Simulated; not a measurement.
# H on a two-dimensional sheet of Ge of the honeycomb type: a line through an energy map

One line of a two-coordinate grid on H on a two-dimensional sheet of Ge of the honeycomb type (2 atoms of substrate and one adsorbate in a 1 × 1 cell): height of H3 above the plane of Ge1 is varied, at position of H3 along the long diagonal of the hexagonal surface cell, from above Ge1 = 2.32 Å.

Program: an electronic-structure code. Level of theory: DFT PBE+D3(BJ), scalar-relativistic, plane waves, PAW. These are calculated values, not measurements.

29 further runs of the same task are left out: 29 set aside as unsound or not needed. Runs told in other sessions of the task aren't counted.

**1. The starting structure**

The structure is trigonal, space group P3m1 (No. 156). Conventional cell: a = 4.023 Å, b = 4.023 Å, c = 17.684 Å, α = 90.00°, β = 90.00°, γ = 120.00°. Around Ge (site symmetry 3m) lie 3 Ge at 2.42 Å and 3 H at 2.42 Å. Ge (site symmetry 3m) is surrounded by 1 H at 1.37 Å. Around H (site symmetry 3m) lie 1 Ge at 1.37 Å.

Structure file:

```cif
data_structure
_symmetry_space_group_name_H-M 'P 1'
_symmetry_Int_Tables_number 1
_cell_length_a 4.0227
_cell_length_b 4.0227
_cell_length_c 17.6843
_cell_angle_alpha 90.000
_cell_angle_beta 90.000
_cell_angle_gamma 120.000
_cell_volume 247.83
loop_
_atom_site_label
_atom_site_type_symbol
_atom_site_fract_x
_atom_site_fract_y
_atom_site_fract_z
_atom_site_occupancy
Ge1 Ge 0.33333 0.66667 0.26488 1
Ge2 Ge 0.66667 0.33333 0.22619 1
H1 H 0.66667 0.33333 0.30390 1
```

This is the geometry of the first run shown, built on a cell relaxed beforehand with the same method.

**2. What is varied**

Atoms count from 1 in the order of the input.

H is moved along a line over the surface and along the normal, above a rigid substrate.

The axes are (1) position of H3 along the long diagonal of the hexagonal surface cell, from above Ge1: 9 values from 0.00 to 6.19 Å, periodic; (2) height of H3 above the plane of Ge1: 8 values from −0.30 to 3.27 Å.

Nothing else is relaxed. Points are written as (first, second).

**3. The run at (2.32 Å, 0.69 Å)**

The cell repeats along c, and a dipole correction in the vacuum removes the field between the copies.

Input file input.yaml:

```yaml
crystal:
  lattice:
    - [4.0226895335, 0.0, 0.0]
    - [-2.0113447668, 3.4837513276, 0.0]
    - [0.0, 0.0, 17.6842610211]
  atoms:
    - { symbol: Ge, position: [0.3333333333, 0.6666666667, 0.2648830514] }
    - { symbol: Ge, position: [0.6666666667, 0.3333333333, 0.2261898303] }
    - { symbol: H, position: [0.6666666667, 0.3333333333, 0.3039007971], spin: 1.0 }
basis:
  ecutwfc: 420
kpoints:
  mp_grid: { grid: [9, 9, 1] }
hamiltonian:
  xc: pbe
  pseudopotentials: { kind: paw, paw: { folder: soft_1 } }
  dispersion: d3bj
scf:
  occupations: { method: gaussian, width: 0.1 }
output:
  forces: true
  eigenvalues: true
  populations: true
magnetization:
  spin_polarized: true
efield:
  axis: 3
  dipole_correction: true
  ramp_width: 0.04
```

Run with:

```console
dft run input.yaml --threads 1 --pin off --max-ram 3072MiB --backend cpu --events-out ev --progress --plain --runs-dir out
```

The program printed (excerpt; [...] marks lines left out):

```text
Warning: RAYON_NUM_THREADS=1 ignored (pool sized by the plan → 1); use --threads N
[...]
Pseudopotentials: kind: paw
Pseudopotential: Ge, paw, valence charge 14, recommended cutoff 420 eV (normal), <dir>
Pseudopotential: H, paw, valence charge 1, recommended cutoff 420 eV (normal), <dir>
Functional definition: PBE
[...]
Crystal: 3 atoms, lattice volume = 247.828 Å³
Basis set: ecut = 420 eV, 4895 PW (Γ), exchange–correlation on 54×54×240 points (8 copies of the dense FFT grid, shifted against one another)
Bands: 19, of which v1, the nominal top of the filled ones, is band 15 counted from 1 (14 counted from 0)
Symmetry: 6 space group operations
k-points: 12 of 81 (time reversal used)
[...]
Starting moments: Σ|m| = 1 μB on 1 of 3 sites
[...]
SCF iter   1: F=—  HF=-8603.245600 eV  |F-HF|=—  |Δ(HF+E_count)|=         —  Δρ=1.89e-2 (↑8.64e-3 ↓1.89e-2)  dr2=1.63e0  dr2_m=1.92e-1  M=0.456 μB ∫|m|=0.517 μB  β_m=0.30  ethr=3.10e-3  p=-0.000 e·Å  D=-2.12e-7 V/Å  ΔV_dip=0.00 eV  dr2_dipole=2.88e-5  V_vac-E_F(+/−)=5.75/5.75 eV  [...]
spin=Collinear: LDOS preconditioning applied to the charge; magnetization (m = ρ↑ − ρ↓) channel mixes plain (no charge-response kernel on spin).
[...]
spin-set hold released at iteration 8 (site moments contracting): the magnetisation degrees of freedom join the quasi-Newton model from the next iteration; the mixer history was flushed
[...]
SCF converged after 17 iterations
Magnetization: 0.2665 μB (14.6333 up, 14.3667 down)
Absolute magnetization: 0.2695 μB (∫|ρ↑−ρ↓|, with the PAW one-centre terms)
Spin contamination: 0.0013 ħ² per cell (⟨S²⟩ above its minimum at these occupations)
Per-site moments (μB) at R_I (Å): [(0.06973541742000942, 0.9987461982840151), (0.002435537461737253, 0.5668826712009599), (0.010324342056534964, 0.5668826712009599)]
Free energy (F): -8603.487149 eV
[...]
E sigma→0 (E₀):  -8603.482135 eV
Entropy (-TS):   -0.010028 eV (-3.343 meV/atom)
Fermi energy:    -1.850765 eV
Dipole field:    D = 0.010290 V/Å  (p = 0.014093 e·Å, saw-weighted, corrected)
Work function:   Φ+ = 4.1281 eV   Φ− = 4.3101 eV
Levels:          The Fermi level and band energies are counted from a zero that moves with the ramp; work functions are not
[...]
--- Forces (eV/Å), atoms counted from 1 ---
  atom   1  Ge    -0.00000000    -0.00000000    -0.19068543
  atom   2  Ge    -0.00000000    -0.00000000    -5.03381185
  atom   3  H      0.00000000    -0.00000000     5.22449720
[...]
--- Band table (eV; the first three rows and the last of 24) ---
  k-point 0 ↑: bands = ["-26.5464", "-26.5464", "-26.5059", "-26.5013", "-26.5013", "-26.2811", "-26.1162", "-26.1162", "-26.1078", "-26.1078", "-14.2748", "-6.4586", "-4.7333", "-2.6972", "-2.6972", "0.0568", "1.7399", "1.7399", "2.1103"]
[...]
--- Löwdin populations: 3 sites ---
  site symbol       q [e]    m [muB]
     0     Ge     13.9003     0.2177
     1     Ge     14.0189     0.0333
     2      H      0.9454     0.0114
  spilling = 0.004667 (of n_electrons = 29.000000)
```

Run time: 34 s. Hardware: 1 thread of Intel Xeon at 2.50GHz (Skylake/Cascade Lake), shared host; peak memory 0.46 GiB.

This gives work function 4.13 eV (top face), 4.31 eV (bottom face); dipole along +c 0.014 e·Å per cell.

**4. The run at (2.32 Å, 1.67 Å)**

input.yaml: that of step 3 with these lines changed.

```diff
@@ -8,3 +8,3 @@
     - { symbol: Ge, position: [0.6666666667, 0.3333333333, 0.2261898303] }
-    - { symbol: H, position: [0.6666666667, 0.3333333333, 0.3039007971], spin: 1.0 }
+    - { symbol: H, position: [0.6666666667, 0.3333333333, 0.3593173056], spin: 1.0 }
 basis:
```

Run with:

```console
dft run input.yaml --threads 1 --pin off --max-ram 3072MiB --backend cpu --events-out ev --progress --plain --runs-dir out
```

The program printed (excerpt; [...] marks lines left out):

```text
Warning: RAYON_NUM_THREADS=1 ignored (pool sized by the plan → 1); use --threads N
[...]
Pseudopotentials: kind: paw
Pseudopotential: Ge, paw, valence charge 14, recommended cutoff 420 eV (normal), <dir>
Pseudopotential: H, paw, valence charge 1, recommended cutoff 420 eV (normal), <dir>
Functional definition: PBE
[...]
Crystal: 3 atoms, lattice volume = 247.828 Å³
Basis set: ecut = 420 eV, 4895 PW (Γ), exchange–correlation on 54×54×240 points (8 copies of the dense FFT grid, shifted against one another)
Bands: 19, of which v1, the nominal top of the filled ones, is band 15 counted from 1 (14 counted from 0)
Symmetry: 6 space group operations
k-points: 12 of 81 (time reversal used)
[...]
Starting moments: Σ|m| = 1 μB on 1 of 3 sites
[...]
Entropy (-TS):   -0.001968 eV (-0.656 meV/atom)
Fermi energy:    -2.181839 eV
Dipole field:    D = -0.064287 V/Å  (p = -0.088046 e·Å, saw-weighted, corrected)
Work function:   Φ+ = 5.1898 eV   Φ− = 4.0529 eV
Levels:          The Fermi level and band energies are counted from a zero that moves with the ramp; work functions are not
[...]
--- Forces (eV/Å), atoms counted from 1 ---
  atom   1  Ge     0.00000000    -0.00000000     0.20566820
  atom   2  Ge     0.00000000     0.00000000     0.70888768
  atom   3  H     -0.00000000    -0.00000000    -0.91454124
[...]
--- Band table (eV; the first three rows and the last of 24) ---
  k-point 0 ↑: bands = ["-26.9496", "-26.9496", "-26.9031", "-26.8997", "-26.8997", "-26.8203", "-26.7067", "-26.7067", "-26.6718", "-26.6718", "-13.8791", "-6.7247", "-3.8794", "-2.9625", "-2.9625", "-1.1968", "0.9104", "1.3986", "1.3986"]
[...]
--- Löwdin populations: 3 sites ---
  site symbol       q [e]    m [muB]
     0     Ge     13.8816     0.3989
     1     Ge     13.9589     0.0174
     2      H      1.0646     0.5433
  spilling = 0.003274 (of n_electrons = 29.000000)
```

Run time: 30 s. Hardware: 1 thread of Intel Xeon at 2.50GHz (Skylake/Cascade Lake), shared host; peak memory 0.46 GiB.

This gives work function 5.19 eV (top face), 4.05 eV (bottom face); dipole along +c -0.088 e·Å per cell.

**5. Grid point (2.32 Å, 2.07 Å)**

input.yaml: that of step 4 with these lines changed.

```diff
@@ -8,3 +8,3 @@
     - { symbol: Ge, position: [0.6666666667, 0.3333333333, 0.2261898303] }
-    - { symbol: H, position: [0.6666666667, 0.3333333333, 0.3593173056], spin: 1.0 }
+    - { symbol: H, position: [0.6666666667, 0.3333333333, 0.3819362886], spin: 1.0 }
 basis:
```

Run with:

```console
dft run input.yaml --threads 1 --pin off --max-ram 3072MiB --backend cpu --events-out ev --progress --plain --runs-dir out
```

The program printed (excerpt; [...] marks lines left out):

```text
Warning: RAYON_NUM_THREADS=1 ignored (pool sized by the plan → 1); use --threads N
[...]
Pseudopotentials: kind: paw
Pseudopotential: Ge, paw, valence charge 14, recommended cutoff 420 eV (normal), <dir>
Pseudopotential: H, paw, valence charge 1, recommended cutoff 420 eV (normal), <dir>
Functional definition: PBE
[...]
Crystal: 3 atoms, lattice volume = 247.828 Å³
Basis set: ecut = 420 eV, 4895 PW (Γ), exchange–correlation on 54×54×240 points (8 copies of the dense FFT grid, shifted against one another)
Bands: 19, of which v1, the nominal top of the filled ones, is band 15 counted from 1 (14 counted from 0)
Symmetry: 6 space group operations
k-points: 12 of 81 (time reversal used)
[...]
Starting moments: Σ|m| = 1 μB on 1 of 3 sites
[...]
Entropy (-TS):   -0.000933 eV (-0.311 meV/atom)
Fermi energy:    -2.511266 eV
Dipole field:    D = -0.055797 V/Å  (p = -0.076418 e·Å, saw-weighted, corrected)
Work function:   Φ+ = 5.4670 eV   Φ− = 4.4803 eV
Levels:          The Fermi level and band energies are counted from a zero that moves with the ramp; work functions are not
[...]
--- Forces (eV/Å), atoms counted from 1 ---
  atom   1  Ge     0.00000000    -0.00000000     0.13700721
  atom   2  Ge     0.00000000     0.00000000     0.21349224
  atom   3  H     -0.00000000    -0.00000000    -0.35047838
[...]
--- Band table (eV; the first three rows and the last of 24) ---
  k-point 0 ↑: bands = ["-26.9792", "-26.9792", "-26.9306", "-26.9303", "-26.9303", "-26.8577", "-26.7402", "-26.7402", "-26.7035", "-26.7035", "-13.8153", "-6.5740", "-4.2595", "-2.9363", "-2.9363", "-1.5811", "0.6609", "1.4229", "1.4229"]
[...]
--- Löwdin populations: 3 sites ---
  site symbol       q [e]    m [muB]
     0     Ge     13.9097     0.2061
     1     Ge     13.9546    -0.0373
     2      H      1.0536     0.8135
  spilling = 0.002832 (of n_electrons = 29.000000)
```

Run time: 37 s. Hardware: 1 thread of Intel Xeon at 2.50GHz (Skylake/Cascade Lake), shared host; peak memory 0.46 GiB.

From the log: work function 5.47 eV (top face), 4.48 eV (bottom face); gap on the mesh 0.08 eV, too small against the smearing to count; dipole along +c -0.076 e·Å per cell.

**6. The run at (2.32 Å, 2.57 Å)**

input.yaml: that of step 5 with these lines changed.

```diff
@@ -8,3 +8,3 @@
     - { symbol: Ge, position: [0.6666666667, 0.3333333333, 0.2261898303] }
-    - { symbol: H, position: [0.6666666667, 0.3333333333, 0.3819362886], spin: 1.0 }
+    - { symbol: H, position: [0.6666666667, 0.3333333333, 0.4102100174], spin: 1.0 }
 basis:
```

Run with:

```console
dft run input.yaml --threads 1 --pin off --max-ram 3072MiB --backend cpu --events-out ev --progress --plain --runs-dir out
```

The program printed (excerpt; [...] marks lines left out):

```text
Warning: RAYON_NUM_THREADS=1 ignored (pool sized by the plan → 1); use --threads N
[...]
Pseudopotentials: kind: paw
Pseudopotential: Ge, paw, valence charge 14, recommended cutoff 420 eV (normal), <dir>
Pseudopotential: H, paw, valence charge 1, recommended cutoff 420 eV (normal), <dir>
Functional definition: PBE
[...]
Crystal: 3 atoms, lattice volume = 247.828 Å³
Basis set: ecut = 420 eV, 4895 PW (Γ), exchange–correlation on 54×54×240 points (8 copies of the dense FFT grid, shifted against one another)
Bands: 19, of which v1, the nominal top of the filled ones, is band 15 counted from 1 (14 counted from 0)
Symmetry: 6 space group operations
k-points: 12 of 81 (time reversal used)
[...]
Starting moments: Σ|m| = 1 μB on 1 of 3 sites
[...]
Entropy (-TS):   -0.001063 eV (-0.354 meV/atom)
Fermi energy:    -2.247915 eV
Dipole field:    D = -0.026414 V/Å  (p = -0.036176 e·Å, saw-weighted, corrected)
Work function:   Φ+ = 4.9325 eV   Φ− = 4.4654 eV
Levels:          The Fermi level and band energies are counted from a zero that moves with the ramp; work functions are not
[...]
--- Forces (eV/Å), atoms counted from 1 ---
  atom   1  Ge     0.00000000    -0.00000000     0.06714740
  atom   2  Ge     0.00000000     0.00000000     0.02003017
  atom   3  H     -0.00000000    -0.00000000    -0.08717349
[...]
--- Band table (eV; the first three rows and the last of 24) ---
  k-point 0 ↑: bands = ["-26.7608", "-26.7608", "-26.7110", "-26.7110", "-26.7082", "-26.6391", "-26.5230", "-26.5230", "-26.4873", "-26.4873", "-13.5712", "-6.2436", "-4.7554", "-2.7032", "-2.7032", "-1.5636", "0.5960", "1.6492", "1.6492"]
[...]
--- Löwdin populations: 3 sites ---
  site symbol       q [e]    m [muB]
     0     Ge     13.9509     0.0589
     1     Ge     13.9578    -0.0229
     2      H      1.0173     0.9490
  spilling = 0.002554 (of n_electrons = 29.000000)
```

Wall time 31 s (1 thread of Intel Xeon at 2.50GHz (Skylake/Cascade Lake), shared host); peak memory 0.46 GiB.

Read from this run: work function 4.93 eV (top face), 4.47 eV (bottom face); gap on the mesh 0.11 eV, too small against the smearing to count; dipole along +c -0.036 e·Å per cell.

**7. Grid point (2.32 Å, 3.27 Å)**

input.yaml: that of step 6 with these lines changed.

```diff
@@ -8,3 +8,3 @@
     - { symbol: Ge, position: [0.6666666667, 0.3333333333, 0.2261898303] }
-    - { symbol: H, position: [0.6666666667, 0.3333333333, 0.4102100174], spin: 1.0 }
+    - { symbol: H, position: [0.6666666667, 0.3333333333, 0.4497932377], spin: 1.0 }
 basis:
```

Run with:

```console
dft run input.yaml --threads 1 --pin off --max-ram 3072MiB --backend cpu --events-out ev --progress --plain --runs-dir out
```

The program printed (excerpt; [...] marks lines left out):

```text
Warning: RAYON_NUM_THREADS=1 ignored (pool sized by the plan → 1); use --threads N
[...]
Pseudopotentials: kind: paw
Pseudopotential: Ge, paw, valence charge 14, recommended cutoff 420 eV (normal), <dir>
Pseudopotential: H, paw, valence charge 1, recommended cutoff 420 eV (normal), <dir>
Functional definition: PBE
[...]
Crystal: 3 atoms, lattice volume = 247.828 Å³
Basis set: ecut = 420 eV, 4895 PW (Γ), exchange–correlation on 54×54×240 points (8 copies of the dense FFT grid, shifted against one another)
Bands: 19, of which v1, the nominal top of the filled ones, is band 15 counted from 1 (14 counted from 0)
Symmetry: 6 space group operations
k-points: 12 of 81 (time reversal used)
[...]
Starting moments: Σ|m| = 1 μB on 1 of 3 sites
[...]
Entropy (-TS):   -0.002644 eV (-0.881 meV/atom)
Fermi energy:    -2.078498 eV
Dipole field:    D = -0.005174 V/Å  (p = -0.007086 e·Å, saw-weighted, corrected)
Work function:   Φ+ = 4.5592 eV   Φ− = 4.4677 eV
Levels:          The Fermi level and band energies are counted from a zero that moves with the ramp; work functions are not
[...]
--- Forces (eV/Å), atoms counted from 1 ---
  atom   1  Ge    -0.00000000    -0.00000000     0.03031462
  atom   2  Ge     0.00000000    -0.00000000     0.00025863
  atom   3  H     -0.00000000    -0.00000000    -0.03057047
[...]
--- Band table (eV; the first three rows and the last of 24) ---
  k-point 0 ↑: bands = ["-26.5796", "-26.5796", "-26.5294", "-26.5294", "-26.5256", "-26.4565", "-26.3419", "-26.3419", "-26.3066", "-26.3066", "-13.3848", "-5.8861", "-5.1808", "-2.5189", "-2.5189", "-1.4616", "0.4830", "1.8292", "1.8292"]
[...]
--- Löwdin populations: 3 sites ---
  site symbol       q [e]    m [muB]
     0     Ge     13.9678    -0.0002
     1     Ge     13.9602    -0.0015
     2      H      0.9990     0.9911
  spilling = 0.002520 (of n_electrons = 29.000000)
```

Run time: 34 s. Hardware: 1 thread of Intel Xeon at 2.50GHz (Skylake/Cascade Lake), shared host; peak memory 0.46 GiB.

This gives work function 4.56 eV (top face), 4.47 eV (bottom face); dipole along +c -0.007 e·Å per cell.

**8. Results**

```
height of H3 above the plane of Ge1 (Å)  step  energy (eV)  slope (eV per Å)  band gap on the k-mesh (eV)  magnetic moment (μB per cell)  dipole moment (e·Å)
                                   0.69     3         0.49              −5.2                        0.000                           0.27                0.014
                                   1.18     –         0.00               0.9                        0.000                           0.15               −0.048
                                   1.67     4         0.63               0.9                        0.000                           0.97               −0.088
                                   2.07     5         0.88               0.4                        0.085                           0.99               −0.076
                                   2.57     6         0.97               0.1                        0.108                           0.99               −0.036
                                   3.27     7         1.00               0.0                        0.000                           0.99               −0.007
```

Energies count from the lowest point of the line. Rows without a step come from runs not printed here or follow by symmetry. Slopes come from the forces (and the stress, where the cell changes), not from differences of energies.

What this shows: The lowest point computed on the line is at 1.18 Å. The highest point computed, at 3.27 Å, lies 1.00 eV above the lowest. The gap on the mesh reads zero on part of the line; semilocal functionals close small gaps early. This is one cut through a surface in two coordinates; the map's lowest point lies off it. Between some neighbouring points the energy changes steeply, from close contacts of the rigid frames or a change of state; the map doesn't tell which. The host is rigid and the atom is kept to this plane, so wells and barriers of the map are not those of diffusion. The gap on the mesh closes on part of the grid.
